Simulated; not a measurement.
# Sb: a slab and its surfaces, (111), 1 layers, part 2 of 2

What do the surfaces of Sb (111), 1 layers cost, and how tightly do they hold an electron? Methods of the runs shown: LAPW. Companion runs by PAW are cited. Its runs: bulk in the slab's orientation (LAPW); the reference run (LAPW); vacuum of 11 Å (LAPW); field of 0.5 V/Å along the normal (LAPW).

DFT PBEsol; a cell built from a prototype (fcc type), not taken from measurement. Earlier steps stand in the parts before.

**5. Vacuum of 11 Å, LAPW**

The input, input.yaml:

```yaml
crystal:
  lattice:
    - [3.3338465302, 0.0, 0.0]
    - [-1.6669232651, 2.8871957875, 0.0]
    - [0.0, 0.0, 11.0]
  atoms:
    - { symbol: Sb, position: [0.0, 0.0, 0.5] }
kpoints:
  mp_grid: { grid: [11, 11, 1] }
scf:
  occupations: { method: fermi_dirac, width: 0.1 }
hamiltonian:
  xc: pbesol
  pseudopotentials: { kind: all_electron, lapw: { basis_error: 0.001 } }
output:
  forces: true
  stress: true
  eigenvalues: true
efield:
  axis: 3
  amplitude: 0
  dipole_correction: true
```

Launch:

```
> dft run input.yaml --threads 1 --pin off --max-ram 3584MiB --backend cpu --events-out ev --progress --plain --runs-dir out
```

Standard output:

```text
LAPW: plane waves up to 6.455 Å⁻¹, error target 1.0e-3 eV per atom; small_component_spin mean_spin; Sb in spheres of 1.667 Å, 23 of its electrons in bands, Dirac shells []
Engine: dft
Pseudopotentials: kind: all_electron
Pseudopotential: Sb, LAPW, valence charge 23, Koelling and Harmon's equation, gaussian nucleus
Functional definition: PBEsol
  exchange = pbesol_x
  correlation = pbesol_c
Crystal: 1 atoms, lattice volume = 105.880 Å³
Basis set: ecut = 158.76416228089806 eV, 497 PW (Γ), exchange–correlation at level 2
Bands: 16, of which v1, the nominal top of the filled ones, is band 12 counted from 1 (11 counted from 0)
Symmetry: 12 space group operations
k-points: 16 of 121
Non-local potential: Sb, projectors of the file, none
Initial density: superposition of atomic densities (neutral atoms: chi_scale 0, normalization atom)
Initial wavefunctions: plane waves of lowest kinetic energy (no species holds an atomic orbital)
Functional: x = pbesol(κ = 0.804, μ = 0.12345679012345678), c = pbesol(β = 0.046)
iter 1 solved again at ethr=8.75e-5 eV; its pass at ethr=1.00e-1 eV (dr2=2.01e-2 eV) is discarded
SCF iter   1: F=—  HF=-176290.888193 eV  |F-HF|=—  |Δ(HF+E_count)|=         —  Δρ=3.44e-3  dr2=2.10e-2  ethr=8.75e-5  p=0.000 e·Å  D=1.11e-15 V/Å  ΔV_dip=-0.00 eV  dr2_dipole=2.42e-31  V_vac-E_F(+/−)=4.89/4.89 eV  ⟨swp⟩=4.0  Hψ=1795  notcnv=0
efield: sawtooth ramp at fractional position 0.9500 (placed from the atoms, in the widest stretch of the axis that holds none; the zero of the levels goes with the place), width 0.1000; the density the first Hamiltonian is built on has a dipole p = 0.000 e·Å; the dipole correction subtracts the counter field D = 2.51e-14 V/Å, which shifts the + side's vacuum level by -0.00 eV against the − side's; the planar-averaged density in the ramp window peaks in size at 8.1e-5 e/Å³
preconditioner: auto → LDOS  [metal: Δε(μ)=0.199 eV  Ē_g=9.520 eV  σ=0.100 eV  W_gap=0.40  n_scr=6 (ndim 8)  ℏωp=8.1 eV  f_vac=0.622  D(μ)=1.21/eV (n_scr^D=4)  β→1.0]
SCF iter   2: F=—  HF=-176290.878166 eV  |F-HF|=—  |Δ(HF+E_count)|=   1.00e-2  Δρ=1.29e-3  dr2=2.10e-3  ethr=8.75e-5  p=-0.000 e·Å  D=-8.96e-13 V/Å  ΔV_dip=0.00 eV  dr2_dipole=3.83e-24  V_vac-E_F(+/−)=4.82/4.82 eV  ⟨swp⟩=3.0  Hψ=752  notcnv=0
SCF iter   3: F=—  HF=-176290.878219 eV  |F-HF|=—  |Δ(HF+E_count)|=   5.30e-5  Δρ=4.20e-4  dr2=2.33e-4  ethr=9.13e-6  p=0.000 e·Å  D=7.01e-11 V/Å  ΔV_dip=-0.00 eV  dr2_dipole=2.28e-20  V_vac-E_F(+/−)=4.82/4.82 eV  ⟨swp⟩=3.0  Hψ=752  notcnv=0
SCF iter   4: F=—  HF=-176290.877763 eV  |F-HF|=—  |Δ(HF+E_count)|=   4.56e-4  Δρ=2.04e-4  dr2=6.60e-5  ethr=1.01e-6  p=-0.000 e·Å  D=-4.67e-9 V/Å  ΔV_dip=0.00 eV  dr2_dipole=1.01e-16  V_vac-E_F(+/−)=4.82/4.82 eV  ⟨swp⟩=2.0  Hψ=720  notcnv=0
iter 5 solved again at ethr=1.53e-8 eV; its pass at ethr=2.87e-7 eV (dr2=3.53e-6 eV) is discarded
SCF iter   5: F=—  HF=-176290.877750 eV  |F-HF|=—  |Δ(HF+E_count)|=   1.23e-5  Δρ=4.92e-5  dr2=3.52e-6  ethr=1.53e-8  p=0.000 e·Å  D=1.33e-7 V/Å  ΔV_dip=-0.00 eV  dr2_dipole=8.27e-14  V_vac-E_F(+/−)=4.82/4.82 eV  ⟨swp⟩=2.0  Hψ=1248  notcnv=0
SCF iter   6: F=—  HF=-176290.877751 eV  |F-HF|=—  |Δ(HF+E_count)|=   7.23e-7  Δρ=1.21e-5  dr2=2.20e-7  ethr=1.53e-8  p=0.000 e·Å  D=5.06e-8 V/Å  ΔV_dip=-0.00 eV  dr2_dipole=5.41e-17  V_vac-E_F(+/−)=4.82/4.82 eV  ⟨swp⟩=3.0  Hψ=736  notcnv=0
SCF iter   7: F=-176290.877751 eV  HF=-176290.877751 eV  |F-HF|=6.98e-10  |Δ(HF+E_count)|=   1.18e-7  Δρ=1.98e-6  dr2=1.03e-8  ethr=9.58e-10  p=0.000 e·Å  D=4.36e-8 V/Å  ΔV_dip=-0.00 eV  dr2_dipole=3.32e-14  V_vac-E_F(+/−)=4.82/4.82 eV  ⟨swp⟩=3.0  Hψ=752  notcnv=0
WARN: efield: at this solve's end the planar-averaged density reaches 5.14e-5 e/Å³ inside the ramp window [0.8591, 0.1409] (bound 1e-5 e/Å³); the window's nearer edge stands 3.95 Å from this solve's nearest atom along the axis. Its work functions, free energy, forces, stress, dipole, levels and responses can be off, and this figure does not tell by how much. A short vacuum, a low `basis.ecutwfc` or `basis.ecutrho_ratio` and negative occupations (`scf.occupations.method`) can put density there. See the manual's quickstart, § The vacuum guard
SCF 1 converged in 7 iterations: F = -176290.877751 eV  dr2 = 1.03e-8
SCF converged after 7 iterations
Free energy (F): -176290.877751 eV
Harris-Foulkes:  -176290.877751 eV  (|F-HF|=6.98e-10)
Internal energy: -176290.835390 eV  (E = F + TS)
E sigma→0 (E₀):  -176290.856571 eV
Entropy (-TS):   -0.042361 eV (-42.361 meV/atom)
Fermi energy:    0.065281 eV
Dipole field:    D = 0.000000 V/Å  (p = 0.000000 e·Å, saw-weighted, corrected)
Work function:   Φ+ = 4.8203 eV   Φ− = 4.8204 eV
Levels:          The Fermi level and band energies are counted from a zero that moves with the ramp; work functions are not
Vacuum region:   at the solve's end the planar-averaged density reaches 5.14e-5 e/Å³ inside the ramp window [0.8591, 0.1409] (bound 1e-5 e/Å³)
--- Per-component energies (eV) ---
  E_band       = -1181.438277
  E_kinetic    = 185771.155803
  E_xc         = -4564.031610
  E_efield     = 0.000000  (sawtooth field / dipole correction)
  E_electrostatic = -357497.959583  (all electrons and nuclei)
  E_smearing   = -0.042361  (= −TS)
  E_closure    = 0.000000  (closes the sum)
  E_atoms      = -176287.264445  (free atoms, spherical and without spin; not in F)
  Σ components = -176290.877751   (vs F -176290.877751, Δ=0.00e0)
  Basis errors (estimates in eV, not in F): energy 4.0e-4 per atom: plane waves 3.9e-4 (2.4e-4 summed), levels above the bands 7.4e-35, relativity 1.9e-8, radial functions 1.5e-5, core shells 2.5e-10; eigenvalues (radial functions only) 1.4e-6; not estimated: angular momenta, meshes, grids; target (lapw.basis_error) 1.0e-3; muffin-tin radii Sb 1.667 Å
--- Forces (eV/Å), atoms counted from 1 ---
  atom   1  Sb     0.00000000     0.00000000     0.00000001
  max |Σ_I F_I| component: 9.42e-9 eV/Å
--- Stress (GPa, compression-positive) ---
       -3.403834       0.000000       0.000000
        0.000000      -3.403834      -0.000000
        0.000000      -0.000000       0.006465
  P = ⅓ Tr σ = -2.2671 GPa (-22.671 kbar)
--- Band table (eV; the first three rows and the last of 16) ---
  k-point 0: bands = ["-143.9890", "-97.0183", "-97.0183", "-96.9933", "-28.9353", "-28.9353", "-28.9118", "-28.8667", "-28.8667", "-10.7722", "-2.3015", "3.5185", "5.3928", "5.3928", "5.4939", "6.0342"]
  k-point 1: bands = ["-143.9890", "-97.0184", "-97.0183", "-96.9933", "-28.9360", "-28.9292", "-28.9080", "-28.8692", "-28.8673", "-10.6301", "-2.1601", "3.6648", "4.2229", "5.0384", "5.6346", "6.1811"]
  k-point 2: bands = ["-143.9890", "-97.0187", "-97.0184", "-96.9933", "-28.9393", "-28.9130", "-28.8967", "-28.8760", "-28.8690", "-10.2074", "-1.7447", "1.9842", "4.1048", "4.2785", "6.0435", "6.6190"]
  k-point 15: bands = ["-143.9889", "-97.0193", "-97.0191", "-96.9932", "-28.9083", "-28.8919", "-28.8858", "-28.8855", "-28.8619", "-7.1465", "-2.9124", "-1.6601", "1.0207", "5.8345", "6.9579", "8.8021"]
```

Run time: 3.2 s. Hardware: 1 thread of Intel Xeon Platinum 8488C (Sapphire Rapids), shared host; peak memory 0.28 GiB.

Read from it: no gap; work function 4.82 eV.

**6. Field of 0.5 V/Å along the normal, LAPW**

Edit input.yaml of step 5 so:

```diff
@@ -4,3 +4,3 @@
     - [-1.6669232651, 2.8871957875, 0.0]
-    - [0.0, 0.0, 11.0]
+    - [0.0, 0.0, 16.0]
   atoms:
@@ -20,3 +20,3 @@
   axis: 3
-  amplitude: 0
+  amplitude: 0.5
   dipole_correction: true
```

Launch:

```
> dft run input.yaml --threads 1 --pin off --max-ram 3584MiB --backend cpu --events-out ev --progress --plain --runs-dir out
```

Standard output:

```text
LAPW: plane waves up to 6.455 Å⁻¹, error target 1.0e-3 eV per atom; small_component_spin mean_spin; Sb in spheres of 1.667 Å, 23 of its electrons in bands, Dirac shells []
Engine: dft
Pseudopotentials: kind: all_electron
Pseudopotential: Sb, LAPW, valence charge 23, Koelling and Harmon's equation, gaussian nucleus
Functional definition: PBEsol
  exchange = pbesol_x
  correlation = pbesol_c
Crystal: 1 atoms, lattice volume = 154.007 Å³
Basis set: ecut = 158.76416228089806 eV, 711 PW (Γ), exchange–correlation at level 2
Bands: 16, of which v1, the nominal top of the filled ones, is band 12 counted from 1 (11 counted from 0)
Symmetry: 12 space group operations
k-points: 16 of 121
Non-local potential: Sb, projectors of the file, none
Initial density: superposition of atomic densities (neutral atoms: chi_scale 0, normalization atom, screened)
Initial wavefunctions: plane waves of lowest kinetic energy (no species holds an atomic orbital)
Functional: x = pbesol(κ = 0.804, μ = 0.12345679012345678), c = pbesol(β = 0.046)
iter 1 solved again at ethr=1.20e-4 eV; its pass at ethr=1.00e-1 eV (dr2=2.76e-2 eV) is discarded
SCF iter   1: F=—  HF=-176290.911345 eV  |F-HF|=—  |Δ(HF+E_count)|=         —  Δρ=2.94e-3  dr2=2.83e-2  ethr=1.20e-4  p=0.130 e·Å  D=1.53e-1 V/Å  ΔV_dip=-2.45 eV  dr2_dipole=1.67e-3  V_vac-E_F(+/−)=7.33/3.10 eV  ⟨swp⟩=3.9  Hψ=1738  notcnv=0
efield: sawtooth ramp at fractional position 0.9500 (placed from the atoms, in the widest stretch of the axis that holds none; the zero of the levels goes with the place), width 0.1000; the density the first Hamiltonian is built on has a dipole p = 0.130 e·Å; the dipole correction subtracts the counter field D = 1.53e-1 V/Å, which shifts the + side's vacuum level by -2.45 eV against the − side's; the planar-averaged density in the ramp window peaks in size at 8.7e-7 e/Å³
preconditioner: auto → LDOS  [metal: Δε(μ)=0.221 eV  Ē_g=9.215 eV  σ=0.100 eV  W_gap=0.43  n_scr=10 (ndim 8)  ℏωp=6.7 eV  f_vac=0.720  D(μ)=1.18/eV (n_scr^D=4)  β→1.0]
SCF iter   2: F=—  HF=-176290.900893 eV  |F-HF|=—  |Δ(HF+E_count)|=   1.05e-2  Δρ=1.20e-3  dr2=2.76e-3  ethr=1.20e-4  p=0.090 e·Å  D=1.06e-1 V/Å  ΔV_dip=-1.69 eV  dr2_dipole=2.10e-5  V_vac-E_F(+/−)=7.24/2.33 eV  ⟨swp⟩=3.1  Hψ=829  notcnv=0
iter 3 solved again at ethr=1.16e-6 eV; its pass at ethr=1.20e-5 eV (dr2=2.68e-4 eV) is discarded
SCF iter   3: F=—  HF=-176290.900864 eV  |F-HF|=—  |Δ(HF+E_count)|=   2.91e-5  Δρ=3.44e-4  dr2=2.68e-4  ethr=1.16e-6  p=0.091 e·Å  D=1.07e-1 V/Å  ΔV_dip=-1.71 eV  dr2_dipole=4.49e-6  V_vac-E_F(+/−)=7.23/2.35 eV  ⟨swp⟩=2.0  Hψ=1287  notcnv=0
SCF iter   4: F=—  HF=-176290.900509 eV  |F-HF|=—  |Δ(HF+E_count)|=   3.55e-4  Δρ=1.52e-4  dr2=6.17e-5  ethr=1.16e-6  p=0.091 e·Å  D=1.06e-1 V/Å  ΔV_dip=-1.70 eV  dr2_dipole=1.60e-7  V_vac-E_F(+/−)=7.23/2.33 eV  ⟨swp⟩=2.7  Hψ=731  notcnv=0
SCF iter   5: F=—  HF=-176290.900504 eV  |F-HF|=—  |Δ(HF+E_count)|=   5.38e-6  Δρ=4.38e-5  dr2=3.73e-6  ethr=2.68e-7  p=0.090 e·Å  D=1.06e-1 V/Å  ΔV_dip=-1.70 eV  dr2_dipole=2.76e-8  V_vac-E_F(+/−)=7.23/2.32 eV  ⟨swp⟩=3.0  Hψ=757  notcnv=0
SCF iter   6: F=—  HF=-176290.900508 eV  |F-HF|=—  |Δ(HF+E_count)|=   4.51e-6  Δρ=1.28e-5  dr2=7.22e-7  ethr=1.62e-8  p=0.090 e·Å  D=1.06e-1 V/Å  ΔV_dip=-1.70 eV  dr2_dipole=8.86e-8  V_vac-E_F(+/−)=7.23/2.32 eV  ⟨swp⟩=3.0  Hψ=737  notcnv=0
SCF iter   7: F=-176290.900508 eV  HF=-176290.900508 eV  |F-HF|=3.20e-7  |Δ(HF+E_count)|=   1.73e-7  Δρ=4.79e-6  dr2=3.57e-8  ethr=3.14e-9  p=0.090 e·Å  D=1.06e-1 V/Å  ΔV_dip=-1.70 eV  dr2_dipole=1.84e-10  V_vac-E_F(+/−)=7.23/2.32 eV  ⟨swp⟩=3.0  Hψ=736  notcnv=0
SCF 1 converged in 7 iterations: F = -176290.900508 eV  dr2 = 3.57e-8
SCF converged after 7 iterations
Free energy (F): -176290.900508 eV
Harris-Foulkes:  -176290.900508 eV  (|F-HF|=3.20e-7)
Internal energy: -176290.858161 eV  (E = F + TS)
E sigma→0 (E₀):  -176290.879335 eV
Entropy (-TS):   -0.042348 eV (-42.348 meV/atom)
Fermi energy:    -1.483801 eV
Dipole field:    D = 0.106043 V/Å  (p = 0.090253 e·Å, saw-weighted, corrected)
Work function:   not extracted (applied field tilts the vacuum); planar V_es + V_field profile in the machine report
Levels:          The Fermi level and band energies are counted from a zero that moves with the ramp; work functions are not
--- Per-component energies (eV) ---
  E_band       = -1217.104719
  E_kinetic    = 185771.125547
  E_xc         = -4564.021615
  E_efield     = -0.040334  (sawtooth field / dipole correction)
  E_electrostatic = -357497.921758  (all electrons and nuclei)
  E_smearing   = -0.042348  (= −TS)
  E_closure    = 0.000000  (closes the sum)
  E_atoms      = -176287.264445  (free atoms, spherical and without spin; not in F)
  Σ components = -176290.900508   (vs F -176290.900508, Δ=0.00e0)
  Basis errors (estimates in eV, not in F): energy 4.2e-4 per atom: plane waves 4.0e-4 (2.5e-4 summed), levels above the bands 2.2e-32, relativity 1.8e-8, radial functions 1.4e-5, core shells 2.5e-10; eigenvalues (radial functions only) 1.4e-6; not estimated: angular momenta, meshes, grids; target (lapw.basis_error) 1.0e-3; muffin-tin radii Sb 1.667 Å
--- Forces (eV/Å), atoms counted from 1 ---
  atom   1  Sb    -0.00000000     0.00000000     0.00007177
  max |Σ_I F_I| component: 7.18e-5 eV/Å
--- Stress (GPa, compression-positive) ---
       -2.317795       0.000000       0.000000
        0.000000      -2.317795       0.000000
        0.000000       0.000000       0.000646
  P = ⅓ Tr σ = -1.5450 GPa (-15.450 kbar)
--- Band table (eV; the first three rows and the last of 16) ---
  k-point 0: bands = ["-145.5402", "-98.5693", "-98.5693", "-98.5449", "-30.4861", "-30.4861", "-30.4630", "-30.4179", "-30.4179", "-12.3212", "-3.8519", "1.4765", "2.6184", "3.8436", "3.8436", "3.8620"]
  k-point 1: bands = ["-145.5402", "-98.5694", "-98.5694", "-98.5449", "-30.4868", "-30.4801", "-30.4593", "-30.4204", "-30.4185", "-12.1791", "-3.7106", "1.6240", "2.6738", "2.7650", "3.4893", "4.0062"]
  k-point 2: bands = ["-145.5402", "-98.5697", "-98.5694", "-98.5448", "-30.4901", "-30.4638", "-30.4479", "-30.4272", "-30.4202", "-11.7564", "-3.2950", "0.4351", "2.0666", "2.7294", "3.2050", "4.4311"]
  k-point 15: bands = ["-145.5401", "-98.5703", "-98.5701", "-98.5448", "-30.4591", "-30.4431", "-30.4370", "-30.4364", "-30.4131", "-8.6957", "-4.4612", "-3.2089", "-0.5273", "4.2633", "5.3821", "6.8997"]
```

Wall time 4.6 s (1 thread of Intel Xeon Platinum 8488C (Sapphire Rapids), shared host); peak memory 0.29 GiB.

This run gives: no gap.

**7. The series in one table**

The PAW rows are taken from companion runs at the same settings.

| run | surface energy (J/m²) | work function (eV; upper / lower face where they differ) | gap (eV) | largest force (eV/Å) | time |
| --- | --- | --- | --- | --- | --- |
| Slab as cut, LAPW | 0.567 | 4.82 | none | 0.000 | 4.5 s |
| Vacuum of 11 Å, LAPW | 0.567 | 4.82 | none | 0.000 | 3.2 s |
| Field of 0.5 V/Å along the normal, LAPW | – | – | none | 0.000 | 4.6 s |
| Slab as cut, PAW | 0.567 | 4.82 | none | 0.000 | 2.5 s |
| Vacuum of 11 Å, PAW | 0.567 | 4.82 | none | 0.000 | 1.4 s |
| Field of 0.5 V/Å along the normal, PAW | – | – | none | 0.000 | 2.8 s |

Surface energy: (F of the slab less that of as many bulk atoms) over twice the area, the bulk computed in the slab's orientation.

**8. Summary of results**

This closing draws on all 2 parts.

```
                  quantity      value
surface energy (LAPW, cut)  0.57 J/m²
 work function (LAPW, cut)    4.82 eV
 surface energy (PAW, cut)  0.57 J/m²
  work function (PAW, cut)    4.82 eV
```

In words: Vacuum of 11 Å moves the work function by less than 0.01 eV (LAPW). The field of 0.5 V/Å along the normal induces a dipole of 0.090 e·Å per cell (LAPW). Vacuum of 11 Å moves the work function by less than 0.01 eV (PAW). The field of 0.5 V/Å along the normal induces a dipole of 0.090 e·Å per cell (PAW). Thickness wasn't converged, and no reconstruction was sought. Spin-orbit coupling is left out, though the cell holds Sb; in elements this heavy it can shift bands and gaps by tenths of an eV. The program warned that the vacuum holds more density than its bound, so energies and levels may be slightly off.
